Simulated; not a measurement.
**Nd2AlAs3: one candidate of a structure search**

Where does this trial cell of Nd2AlAs3 go when cell and atoms are let free?

Program: an electronic-structure code. Level of theory: DFT PBE, scalar-relativistic, plane waves, PAW; 4f electrons in the core of a trivalent norm-conserving potential. These are calculated values, not measurements.

### 1 Starting point

The structure is hexagonal, space group P6/mmm (No. 191). Conventional cell: a = 5.857 Å, b = 5.857 Å, c = 4.624 Å, α = 90.00°, β = 90.00°, γ = 120.00°. Nd (site symmetry -6m2) is surrounded by 2 As at 2.31 Å. Around Al (site symmetry 6/mmm) lie 2 As at 2.31 Å. As (site symmetry -6m2) is surrounded by 2 Nd at 2.31 Å. As (site symmetry 6/mmm) is surrounded by 2 Al at 2.31 Å.

Structure file:

```
CELL_PARAMETERS angstrom
5.85711 0.00000 0.00000
-2.92855 5.07240 0.00000
0.00000 0.00000 4.62424
ATOMIC_POSITIONS crystal
Nd 0.66667 0.33333 0.50000
Nd 0.33333 0.66667 0.50000
Al 0.00000 0.00000 0.50000
As 0.33333 0.66667 0.00000
As 0.00000 0.00000 0.00000
As 0.66667 0.33333 0.00000
```

A structure generator made this guess: random cell by space group and Wyckoff sites (P6/mmm, No. 191). Lengths come from tabulated atomic sizes and are only a guess.

### 2 Probe: one point on a coarse mesh

File input.yaml:

```yaml
crystal:
  lattice:
    - [5.8571055, 0.0, 0.0]
    - [-2.92855275, 5.07240215, 0.0]
    - [0.0, 0.0, 4.62423583]
  atoms:
    - { symbol: Nd, position: [0.66666667, 0.33333333, 0.5] }
    - { symbol: Nd, position: [0.33333333, 0.66666667, 0.5] }
    - { symbol: Al, position: [0.0, 0.0, 0.5] }
    - { symbol: As, position: [0.33333333, 0.66666667, 0.0] }
    - { symbol: As, position: [0.0, 0.0, 0.0] }
    - { symbol: As, position: [0.66666667, 0.33333333, 0.0] }
basis:
  ecutwfc: 660
kpoints:
  mp_grid: { grid: [3, 3, 4] }
hamiltonian:
  xc: pbe
  pseudopotentials:
    kind: paw
    paw: { Nd: "pseudopotentials/pbe/nc/lanthanide_3plus/Nd.nc.paw" }
scf:
  occupations: { method: gaussian, width: 0.1 }
  lower_state_search: "off"
output:
  forces: true
  stress: true
  eigenvalues: true
```

Run with:

```sh
$ dft run input.yaml --threads 1 --pin off --max-ram 2560MiB --backend cpu --events-out ev --progress --plain --runs-dir out
```

Log, shortened:

```text
[...]
SCF converged after 10 iterations
Free energy (F): -17177.891844 eV
[...]
E sigma→0 (E₀):  -17177.873345 eV
Entropy (-TS):   -0.036998 eV (-6.166 meV/atom)
Fermi energy:    11.202735 eV
[...]
--- Forces (eV/Å), atoms counted from 1 ---
  atom   1  Nd    -0.00000000    -0.00000000    -0.00000000
  atom   2  Nd     0.00000000     0.00000000     0.00000000
  atom   3  Al     0.00000000    -0.00000000     0.00000000
  atom   4  As    -0.00000000    -0.00000000    -0.00000000
  atom   5  As     0.00000000     0.00000000     0.00000000
  atom   6  As     0.00000000     0.00000000     0.00000000
[...]
--- Stress (GPa, compression-positive) ---
        0.564728       0.000000       0.000000
        0.000000       0.564728       0.000000
        0.000000       0.000000      88.187368
  P = ⅓ Tr σ = 29.7723 GPa (297.723 kbar)
--- Band table (eV; the first three rows and the last of 9) ---
[...]
```

It took 15 s on 1 thread of Intel Xeon at 2.50GHz (Skylake/Cascade Lake), shared host; peak memory 0.48 GiB.

Read-out: pressure 29.8 GPa, largest force 0.00 eV/Å, gap on this mesh none (metal). A guess like this is first relaxed loosely on the coarse mesh.

(Continued in part 2 of 3.)
